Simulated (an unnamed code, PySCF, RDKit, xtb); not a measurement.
# SiCOF2: a search for the lowest isomer, part 2 of 2

Only the formula SiCOF2 is given. Aim: find the structure of lowest free energy at 298.15 K, then its properties.

xtb, the unnamed code and PySCF; isolated molecules. The steps go on from the part before.

### Step 13. Frequencies after a tight-binding relaxation (GFN2-xTB)

Contents of start.xyz:

```xyz
5
c690
C      0.749474    -1.063389    -0.795308
F      0.515173     0.735988     1.445432
F     -1.516593    -0.682994     0.946788
O      1.161213    -1.287939    -1.832347
Si    -0.538286     0.417264     0.237154
```

Started as:

```bash
$ xtb start.xyz --gfn 2 --ohess tight
```

Output (excerpt; [...] marks lines left out):

```text
* xtb version 6.7.1
[...]
          :  # basis functions                  26          :
[...]
          :  # electrons                        28          :
[...]
          :  Hamiltonian                  GFN2-xTB          :
[...]
          :  net charge                          0          :
          :  unpaired electrons                  0          :
[...]
   *** convergence criteria satisfied after 12 iterations ***
[...]
   *** GEOMETRY OPTIMIZATION CONVERGED AFTER 11 ITERATIONS ***
[...]
   *** convergence criteria satisfied after 3 iterations ***
[...]
         ::                     SUMMARY                     ::
         :::::::::::::::::::::::::::::::::::::::::::::::::::::
         :: total energy             -17.420873785771 Eh    ::
         :: gradient norm              0.000114753744 Eh/a0 ::
         :: HOMO-LUMO gap              1.949720730056 eV    ::
         ::.................................................::
         :: SCC energy               -17.515522938401 Eh    ::
         :: -> isotropic ES            0.035635011895 Eh    ::
         :: -> anisotropic ES          0.000820833162 Eh    ::
         :: -> anisotropic XC         -0.002986385760 Eh    ::
         :: -> dispersion             -0.002557836675 Eh    ::
         :: repulsion energy           0.094649152630 Eh    ::
         :: add. restraining           0.000000000000 Eh    ::
         :: total charge              -0.000000000000 e     ::
         :::::::::::::::::::::::::::::::::::::::::::::::::::::
[...]
        14        2.0000           -0.3920415             -10.6680 (HOMO)
        15                         -0.3203905              -8.7183 (LUMO)
[...]
     #   Z          covCN         q      C6AA      α(0)
     1   6          1.735     0.092    29.001     8.713
     2   9          0.705    -0.240    11.671     4.034
     3   9          0.705    -0.240    11.671     4.034
     4   8          0.857    -0.148    17.247     5.568
     5  14          2.291     0.537   175.939    28.605
[...]
          | TOTAL ENERGY              -17.420873785776 Eh   |
          | TOTAL ENTHALPY            -17.401789298743 Eh   |
          | TOTAL FREE ENERGY         -17.438425987028 Eh   |
          | GRADIENT NORM               0.000115057765 Eh/α |
[...]
```

### Step 14. Electronic excitations (TD-PBE0/def2-SVPD)

An in-house driver calls PySCF's response routines at TD-PBE0/def2-SVPD; it has no typed input.

Output:

```text
coarse grid: 5968 points
cycle   1  E = -601.5887894187  dE =  4.284e-01  |g| = 8.833e-01  |ddm| = 2.885e+00
cycle   2  E = -601.0635070142  dE =  5.253e-01  |g| = 1.927e+00  |ddm| = 2.022e+00
cycle   3  E = -601.7336861059  dE = -6.702e-01  |g| = 2.041e-01  |ddm| = 1.297e+00
cycle   4  E = -601.7403935169  dE = -6.707e-03  |g| = 7.644e-02  |ddm| = 1.810e-01
cycle   5  E = -601.7414256872  dE = -1.032e-03  |g| = 4.955e-03  |ddm| = 5.545e-02
cycle   6  E = -601.7414299085  dE = -4.221e-06  |g| = 1.556e-03  |ddm| = 6.824e-03
final grid: 57552 points
cycle   7  E = -601.8231965207  dE =  1.182e-05  |g| = 1.234e-02  |ddm| = 2.866e-02
cycle   8  E = -601.8230745268  dE =  1.220e-04  |g| = 2.819e-02  |ddm| = 2.504e-02
cycle   9  E = -601.8232258405  dE = -1.513e-04  |g| = 7.007e-04  |ddm| = 1.725e-02
cycle  10  E = -601.8232260281  dE = -1.876e-07  |g| = 5.837e-05  |ddm| = 1.288e-03
cycle  11  E = -601.8232260291  dE = -9.471e-10  |g| = 2.322e-05  |ddm| = 1.289e-04
converged SCF energy = -601.8232260291

Static polarisability (au): isotropic 48.075, principal 36.743 37.091 70.392

Singlet excitations
state   eV       nm        f      main configurations
  1   3.7889    327.2   0.00233   H->L+1 1.00
  2   4.3551    284.7   0.30828   H->L 0.97
  3   6.9793    177.6   0.09932   H->L+2 0.95
  4   7.3520    168.6   0.14227   H->L+3 0.82, H-1->L 0.12
  5   7.4797    165.8   0.03058   H-1->L 0.87, H->L+3 0.11
  6   7.6489    162.1   0.02178   H->L+4 0.67, H-2->L 0.16, H->L+5 0.12
  7   7.8574    157.8   0.00002   H-2->L 0.81, H->L+4 0.10
  8   7.9852    155.3   0.00480   H-3->L 0.91, H-2->L+1 0.08

Triplet excitations (Tamm-Dancoff, eV): 2.1899 3.1977 5.5629
```

The roots found:

```tsv
excited state	energy (eV)	strength
1	3.789	0.0023
2	4.355	0.3083
3	6.979	0.0993
4	7.352	0.1423
5	7.480	0.0306
6	7.649	0.0218
7	7.857	0.0000
8	7.985	0.0048
```

### Step 15. NMR shieldings (GIAO PBE0/pcSseg-1)

An in-house driver calls PySCF's response routines at GIAO PBE0/pcSseg-1; it has no typed input.

Output:

```text
coarse grid: 5968 points
cycle   1  E = -601.8868291398  dE =  4.575e-01  |g| = 9.552e-01  |ddm| = 2.092e+00
cycle   2  E = -601.3460349755  dE =  5.408e-01  |g| = 2.019e+00  |ddm| = 1.470e+00
cycle   3  E = -602.0407465684  dE = -6.947e-01  |g| = 2.438e-01  |ddm| = 9.707e-01
cycle   4  E = -602.0500965810  dE = -9.350e-03  |g| = 7.509e-02  |ddm| = 1.529e-01
cycle   5  E = -602.0510128345  dE = -9.163e-04  |g| = 6.073e-03  |ddm| = 3.275e-02
cycle   6  E = -602.0510202618  dE = -7.427e-06  |g| = 1.120e-03  |ddm| = 5.550e-03
final grid: 57552 points
cycle   7  E = -602.1013505897  dE =  3.578e-06  |g| = 1.221e-02  |ddm| = 1.252e-02
cycle   8  E = -602.1012390153  dE =  1.116e-04  |g| = 2.761e-02  |ddm| = 1.702e-02
cycle   9  E = -602.1013774165  dE = -1.384e-04  |g| = 7.402e-04  |ddm| = 1.192e-02
cycle  10  E = -602.1013775488  dE = -1.324e-07  |g| = 2.399e-04  |ddm| = 1.059e-03
cycle  11  E = -602.1013775612  dE = -1.237e-08  |g| = 3.658e-05  |ddm| = 2.144e-04
cycle  12  E = -602.1013775613  dE = -1.128e-10  |g| = 2.513e-05  |ddm| = 5.630e-05
converged SCF energy = -602.1013775613

GIAO shielding tensors (ppm)
atom      isotropic    diamagn.    paramagn.     s11        s22        s33       span
  0 C      -12.420     259.968    -272.388   -146.057   -120.279    229.077    375.134
  1 F      230.618     471.506    -240.888     85.532    254.698    351.625    266.093
  2 F      230.599     471.259    -240.660     85.507    254.653    351.636    266.129
  3 O     -141.774     399.704    -541.478   -333.456   -230.709    138.845    472.301
  4 Si     339.783     873.735    -533.952    219.232    268.036    532.081    312.849
```

Isotropic shieldings (absolute, not shifts):

```tsv
atoms	shielding (ppm)
C1	-12.4
F2	230.6
F3	230.6
O4	-141.8
Si5	339.8
```

### Step 16. The cation at the same geometry (PBE0/def2-TZVPD)

Contents of input.yaml:

```yaml
basis:
  gaussian: {orbitals: def2-TZVPD}
crystal:
  periodic: [false, false, false]
  atoms:
    - symbol: C
      position_ang: [0.749474, -1.063389, -0.795308]
    - symbol: F
      position_ang: [0.515173, 0.735988, 1.445432]
    - symbol: F
      position_ang: [-1.516593, -0.682994, 0.946788]
    - symbol: O
      position_ang: [1.161213, -1.287939, -1.832347]
    - symbol: Si
      position_ang: [-0.538286, 0.417264, 0.237154]
total_charge: 1
magnetization: {spin_polarized: true, initial_magnetization: 1}
hamiltonian: {xc: pbe0}
```

Started as:

```bash
$ dft run input.yaml --threads 1 --pin off --max-ram 2610MiB --events-out events.jsonl --progress --plain --runs-dir runs
```

Output:

```text
Warning: RAYON_NUM_THREADS=1 ignored (pool sized by the plan → 1); use --threads N
[... 2 set-up lines as earlier in the session ...]
  parameter a = 0.25
  parameter kappa = 0.804
  parameter beta = 0.06672455060314922
  exchange = (1 - a)*pbe_x(kappa = kappa, mu = beta*pi^2/3) + a*exact_x
  correlation = pbe_c(beta = beta)
1048 factors; their error is unknown
mean field evaluation 1: about -16365.1136 eV, gradient 6.8e1 eV
mean field evaluation 2: about -16290.0979 eV, gradient 1.6e2 eV
mean field evaluation 4: about -16379.2566 eV, gradient 5.6e0 eV
mean field evaluation 8: about -16379.4077 eV, gradient 7.9e-2 eV
mean field evaluation 16: about -16379.4444 eV, gradient 1.1e-3 eV
mean field -16379.44438908 eV, -601.9334789126 hartree, gradient 1.6e-5 eV, S^2 0.754087; 0 other end points of the search recorded, 0 dependent functions left out
reference -16379.44442775 eV, -601.9334803335 hartree; 23, 22 occupied and 177, 178 virtual orbitals, 1048 factors
Total energy: -16379.44442775 eV, -601.9334803335 hartree
```

Run time: 13 s. Hardware: 1 thread of Arm Neoverse V1, shared host.

Difference from the parent: 9.79 eV.

### Step 17. The anion at the same geometry (PBE0/def2-TZVPD)

Contents of input.yaml:

```yaml
crystal:
  periodic: [false, false, false]
  atoms:
    - {symbol: C, position_ang: [0.749474, -1.063389, -0.795308]}
    - {symbol: F, position_ang: [0.515173, 0.735988, 1.445432]}
    - {symbol: F, position_ang: [-1.516593, -0.682994, 0.946788]}
    - {symbol: O, position_ang: [1.161213, -1.287939, -1.832347]}
    - {symbol: Si, position_ang: [-0.538286, 0.417264, 0.237154]}
basis:
  gaussian: {orbitals: def2-TZVPD}
total_charge: -1
magnetization: {spin_polarized: true, initial_magnetization: 1}
hamiltonian: {xc: {name: PBE0}}
scf: {lower_state_search: off}
```

Started as:

```bash
$ dft run input.yaml --threads 1 --pin off --max-ram 2610MiB --events-out events.jsonl --progress --plain --runs-dir runs
```

Output (excerpt; [...] marks lines left out):

```text
Warning: RAYON_NUM_THREADS=1 ignored (pool sized by the plan → 1); use --threads N
[... 2 set-up lines as earlier in the session ...]
[...]
1048 factors; their error is unknown
[...]
mean field -16390.11712908 eV, -602.3256948733 hartree, gradient 2.9e-6 eV, S^2 0.764825; 0 other end points of the search recorded, 0 dependent functions left out
reference -16390.11716914 eV, -602.3256963454 hartree; 24, 23 occupied and 176, 177 virtual orbitals, 1048 factors
Total energy: -16390.11716914 eV, -602.3256963454 hartree
Checks for a lower state left out: stability, starts, cluster_reference, orbital_swaps, neighbouring_geometries, increment
```

Run time: 9 s. Hardware: 1 thread of Arm Neoverse V1, shared host.

Parent less the species with the added electron: 0.88 eV.

### Step 18. The triplet at the same geometry (PBE0/def2-TZVPD)

Changes to input.yaml since step 17:

```diff
@@ -10,5 +10,3 @@
   gaussian: {orbitals: def2-TZVPD}
-total_charge: -1
-magnetization: {spin_polarized: true, initial_magnetization: 1}
+magnetization: {spin_polarized: true, initial_magnetization: 2}
 hamiltonian: {xc: {name: PBE0}}
-scf: {lower_state_search: off}
```

Started as:

```bash
$ dft run input.yaml --threads 1 --pin off --max-ram 2610MiB --events-out events.jsonl --progress --plain --runs-dir runs
```

Output (excerpt; [...] marks lines left out):

```text
Warning: RAYON_NUM_THREADS=1 ignored (pool sized by the plan → 1); use --threads N
[... 7 set-up lines as earlier in the session ...]
1048 factors; their error is unknown
mean field evaluation 1: about -16380.6903 eV, gradient 4.2e1 eV
mean field evaluation 2: about -16363.1240 eV, gradient 8.1e1 eV
mean field evaluation 4: about -16386.6666 eV, gradient 6.7e0 eV
mean field evaluation 8: about -16386.8271 eV, gradient 6.0e-2 eV
mean field evaluation 16: about -16386.8637 eV, gradient 5.7e-4 eV
mean field -16386.86365021 eV, -602.2061317302 hartree, gradient 4.5e-5 eV, S^2 2.006765; 2 other end points of the search recorded, 0 dependent functions left out
reference -16386.86369680 eV, -602.2061334424 hartree; 24, 22 occupied and 176, 178 virtual orbitals, 1048 factors
Total energy: -16386.86369680 eV, -602.2061334424 hartree
```

Wall time 15 s (1 thread of Arm Neoverse V1, shared host).

It lies 2.37 eV above the singlet.

### Step 19. Stability of the closed-shell solution (PBE0/def2-SVP)

Contents of job.py:

```python
from pyscf import gto, dft

molecule = gto.M(
    atom='''
C    0.749474  -1.063389  -0.795308
F    0.515173   0.735988   1.445432
F   -1.516593  -0.682994   0.946788
O    1.161213  -1.287939  -1.832347
Si  -0.538286   0.417264   0.237154
''',
    charge=0,
    basis='def2-svp',
    verbose=3,
    max_memory=1860,
)

mf = dft.RKS(molecule)
mf.xc = 'pbe0'
mf = mf.density_fit(auxbasis='def2-universal-jkfit')
mf.grids.level = 3
mf.max_cycle = 100
mf.kernel()
if not mf.converged:
    mf = mf.newton().run(mf.mo_coeff, mf.mo_occ)

energy = mf.e_tot
print('E(%s) = %.9f' % ('PBE0', energy))
mo_i, mo_e, stable_i, stable_e = mf.stability(internal=True, external=True, return_status=True)
print('stable: internal', stable_i, 'external', stable_e)
```

Started as:

```bash
$ OMP_NUM_THREADS=1 python job.py
```

Output:

```text
converged SCF energy = -601.794640561504
E(PBE0) = -601.794640562
<class 'pyscf.df.df_jk.DFRKS'> wavefunction is stable in the internal stability analysis
<class 'pyscf.df.df_jk.DFRKS'> wavefunction is stable in the real -> complex stability analysis
<class 'pyscf.df.df_jk.DFRKS'> wavefunction is stable in the RHF/RKS -> UHF/UKS stability analysis
stable: internal True external True
```

### Step 20. Results

What follows sums up all 2 parts.

| quantity | value |
| --- | --- |
| lowest structure found | [O][C][Si]([F])[F] ‡, singlet, Cs |
| next finalist | O=C(F)[Si]F, singlet, 45.8 kcal/mol higher in G |
| share at equilibrium, among the finalists | 100.0 % |
| funnel | 28 starts, 12 minima at GFN2-xTB, 7 screening runs, 3 relaxed, 2 ranked |
| harmonic wavenumbers, lowest and highest (r2SCAN-D4/def2-SVP) | 60 and 2156 cm⁻¹ |
| rotational constants, same geometry | 0.2263, 0.08369, 0.06788 cm⁻¹ |
| dipole moment (PBE0/def2-TZVPD) | 1.92 D |
| HOMO energy (PBE0/def2-TZVPD) | -7.55 eV |
| LUMO energy (PBE0/def2-TZVPD) | -2.88 eV |
| HOMO–LUMO gap (PBE0/def2-TZVPD) | 4.66 eV |
| lowest excitation (TD-PBE0/def2-SVPD) | 3.79 eV (f = 0.002) |
| strongest of the states computed, same level | 4.36 eV (f = 0.308) |
| lowest triplet excitation, same level, Tamm-Dancoff | 2.19 eV |
| vertical ionisation energy | 9.79 eV |
| vertical electron affinity | 0.88 eV |
| vertical triplet less singlet | +2.37 eV |

**Reading.** The lowest structure found is `[O][C][Si]([F])[F]` ‡. Among the finalists first place is clear (45.8 kcal/mol); structures outside the list aren't covered. GFN2-xTB, r2SCAN-D4/def2-SVP, r2SCAN-D4/def2-SVP, relaxed, HF/def2-TZVP and MP2/def2-TZVP already put its bonding pattern lowest among the structures in one piece; HF/STO-3G favours the singlet O=C(F)[Si]F (c770a, not a finalist). A loose complex, c544, lay -3.4 kcal/mol from the best structure in one piece at the screening level; it was neither relaxed nor ranked, and may be the true minimum. Lowest found is not proven lowest: the search is finite, and each finalist counts with one conformer. The lowest isomer need not be the one that is made and kept in a bottle, which depends on barriers.

‡ marks the bonded skeleton alone, with all bonds drawn single: no Lewis structure was assigned that passes a check against the bond lengths.
